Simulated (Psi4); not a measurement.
# UB2PLYP/cc-pVTZ (density fitting with def2-universal-jkfit, density fitting for correlation, sweep point 3) run of CH4F2NSi (SMILES [CH2][Si](N)(F)F)

What is the vertical ionisation energy of CH4F2NSi at UB2PLYP/cc-pVTZ (density fitting with def2-universal-jkfit, density fitting for correlation, sweep point 3)? 

Program for the calculation: Psi4 1.11.

5 further runs of the same task are left out: 3 that didn't finish, 2 set aside as unsound or not needed. Runs told in other sessions of the task aren't counted.

## Step 1: The molecule

CH4F2NSi: 9 atoms, total charge 0, spin state doublet. As SMILES, `[CH2][Si](N)(F)F`. Geometry: relaxed at PBE0-D4/def2-TZVP. This is one conformer, not always the lowest.

Bond lengths: C1–Si2 1.823 Å, Si2–N3 1.688 Å, Si2–F4 1.594 Å, Si2–F5 1.591 Å, C1–H6 1.085 Å, C1–H7 1.085 Å, N3–H8 1.006 Å, N3–H9 1.007 Å. Some angles: C1–Si2–N3 112.1°, C1–Si2–F4 106.9°, C1–Si2–F5 113.0°, N3–Si2–F4 114.7°, N3–Si2–F5 105.8°, F4–Si2–F5 104.2°, Si2–C1–H6 122.3°, Si2–C1–H7 122.4°, Si2–N3–H8 121.8°, Si2–N3–H9 121.2°.

## Step 2: A single-point energy at UB2PLYP/cc-pVTZ (density fitting with def2-universal-jkfit, density fitting for correlation, sweep point 3)

Contents of job.in:

```
memory 1600 mb

molecule {
  0 2
  C     -0.763100     1.160900    -0.667300
  Si     0.513100    -0.062600    -0.222300
  N      0.040900    -1.027100     1.079700
  F      0.867500    -0.865400    -1.552600
  F      1.891100     0.605000     0.209000
  H     -1.341000     1.694200     0.079700
  H     -0.975600     1.430100    -1.696400
  H     -0.863600    -1.465700     1.112900
  H      0.719500    -1.515700     1.640200
  symmetry c1
}

set basis cc-pVTZ
set reference uks
set puream true
set scf_type df
set dft_radial_points 99
set dft_spherical_points 590
set num_frozen_docc 9
set df_basis_scf def2-universal-jkfit
set maxiter 100

energy("b2plyp")
print_variables()
```

Started as:

```console
$ psi4 -i job.in -o job.out -n 1
```

job.out:

```text
[...]
  Running in c1 symmetry.
[...]
  Nuclear repulsion =  250.669711442249650
[...]
  Multiplicity = 2
[...]
  Nalpha       = 25
  Nbeta        = 24
[...]
    Number of basis functions: 210
[...]
   @DF-UKS iter   1:  -583.82775458120352   -6.87961e-01   3.94346e-03 ADIIS/DIIS
[...]
   @DF-UKS iter   9:  -584.08383997713690   -1.03824e-07   3.76244e-07 DIIS
[...]
   @S^2 Observed:                7.550269336E-01
[...]
    Orbital Energies [Eh]
    ---------------------
    Alpha Occupied:
       1A    -67.303929     2A    -25.341853     3A    -25.338840
       4A    -14.825342     5A    -10.636368     6A     -5.684593
       7A     -3.941246     8A     -3.939852     9A     -3.938108
      10A     -1.360299    11A     -1.339679    12A     -0.986011
      13A     -0.811982    14A     -0.648392    15A     -0.588905
      16A     -0.572646    17A     -0.565587    18A     -0.547023
      19A     -0.518938    20A     -0.511078    21A     -0.500875
      22A     -0.492367    23A     -0.436509    24A     -0.349896
      25A     -0.325621
    Alpha Virtual:
[...]
  @DF-UKS Final Energy:  -584.08383997713690
   => Energetics <=
    Nuclear Repulsion Energy =            250.6697114422496497
    One-Electron Energy =               -1307.7686790751449735
    Two-Electron Energy =                 499.7323645907189871
    DFT Exchange-Correlation Energy =     -26.7172369349604146
    Empirical Dispersion Energy =           0.0000000000000000
    VV10 Nonlocal Energy =                  0.0000000000000000
    Total Energy =                       -584.0838399771367904
  UHF NO Occupations:
  HONO-2 :   23  A 1.9996563
  HONO-1 :   24  A 1.9981336
[...]
 Multipole Moments:
 ------------------------------------------------------------------------------------
     Multipole            Electronic (a.u.)      Nuclear  (a.u.)        Total (a.u.)
 ------------------------------------------------------------------------------------
 L = 1.  Multiply by 2.5417464519 to convert [e a0] to [Debye]
 Dipole X            :          5.1165186           -5.9899898           -0.8734711
 Dipole Y            :         -0.7204564            0.5185778           -0.2018786
 Dipole Z            :         -2.3129174            2.7853026            0.4723852
 Magnitude           :                                                    1.0133384
[...]
```

Run time: 82 s. Hardware: 1 thread of Intel Xeon at 2.60GHz (Ice Lake), shared host; peak memory 1.2 GiB.

## Step 3: The singlet cation at the same level

Contents of job.in:

```
memory 1.6 GB

molecule geom {
  1 1
  C     -0.763100     1.160900    -0.667300
  Si     0.513100    -0.062600    -0.222300
  N      0.040900    -1.027100     1.079700
  F      0.867500    -0.865400    -1.552600
  F      1.891100     0.605000     0.209000
  H     -1.341000     1.694200     0.079700
  H     -0.975600     1.430100    -1.696400
  H     -0.863600    -1.465700     1.112900
  H      0.719500    -1.515700     1.640200
  units angstrom
  symmetry c1
}

set {
  puream true
  scf_type df
  dft_radial_points 99
  dft_spherical_points 590
  num_frozen_docc 9
  df_basis_scf def2-universal-jkfit
}

energy('b2plyp/cc-pVTZ')
```

Started as:

```console
$ psi4 job.in job.out -n 1
```

job.out:

```text
[...]
  Running in c1 symmetry.
[...]
  Nuclear repulsion =  250.669711442249650
[...]
  Multiplicity = 1
[...]
  Nalpha       = 24
  Nbeta        = 24
[...]
    Number of basis functions: 210
[...]
   @DF-RKS iter   1:  -583.50438896646858   -3.64595e-01   3.66563e-03 DIIS/ADIIS
[...]
   @DF-RKS iter  10:  -583.71805632506471   -4.45894e-07   9.67976e-07 DIIS
[...]
    Orbital Energies [Eh]
    ---------------------
    Doubly Occupied:
       1A    -67.538437     2A    -25.547149     3A    -25.539320
       4A    -15.014060     5A    -11.036991     6A     -5.919026
       7A     -4.175276     8A     -4.174525     9A     -4.172630
      10A     -1.558676    11A     -1.536780    12A     -1.173301
      13A     -1.120420    14A     -0.871362    15A     -0.840752
      16A     -0.793554    17A     -0.771524    18A     -0.757833
      19A     -0.745087    20A     -0.717508    21A     -0.708660
      22A     -0.694577    23A     -0.682526    24A     -0.534986
[...]
  @DF-RKS Final Energy:  -583.71805632506471
   => Energetics <=
    Nuclear Repulsion Energy =            250.6697114422496497
    One-Electron Energy =               -1296.4768874136898376
    Two-Electron Energy =                 488.6436224836959354
    DFT Exchange-Correlation Energy =     -26.5545028373202854
    Empirical Dispersion Energy =           0.0000000000000000
    VV10 Nonlocal Energy =                  0.0000000000000000
    Total Energy =                       -583.7180563250647083
[...]
 Multipole Moments:
 ------------------------------------------------------------------------------------
     Multipole            Electronic (a.u.)      Nuclear  (a.u.)        Total (a.u.)
 ------------------------------------------------------------------------------------
 L = 1.  Multiply by 2.5417464519 to convert [e a0] to [Debye]
 Dipole X            :          3.1142556           -5.9899898           -2.8757341
 Dipole Y            :          0.9638447            0.5185778            1.4824225
 Dipole Z            :         -2.7742965            2.7853026            0.0110062
 Magnitude           :                                                    3.2353585
[...]
```

Wall time 56 s (1 thread of Intel Xeon at 2.60GHz (Ice Lake), shared host); peak memory 1.2 GiB.

## Step 4: Outcome

Level: UB2PLYP/cc-pVTZ (density fitting with def2-universal-jkfit, density fitting for correlation, sweep point 3), 9 core orbitals frozen.

| quantity | value |
| --- | --- |
| doublet CH4F2NSi: total energy | -584.39480 Eh |
| doublet CH4F2NSi: HOMO energy (SCF part's orbitals) (highest over α and β) | -8.86 eV |
| doublet CH4F2NSi: LUMO energy (SCF part's orbitals) (lowest over α and β) | -1.08 eV |
| doublet CH4F2NSi: ⟨S²⟩ | 0.755 |
| singlet cation: total energy | -584.02324 Eh |
| singlet cation: HOMO energy (SCF part's orbitals) | -14.56 eV |
| singlet cation: LUMO energy (SCF part's orbitals) | -10.99 eV |
| singlet cation: HOMO–LUMO gap (SCF part's orbitals) | 3.57 eV |
| vertical ionisation energy (to the singlet cation) | 10.111 eV |

**Reading.** The vertical ionisation energy comes to 10.11 eV (233 kcal/mol).
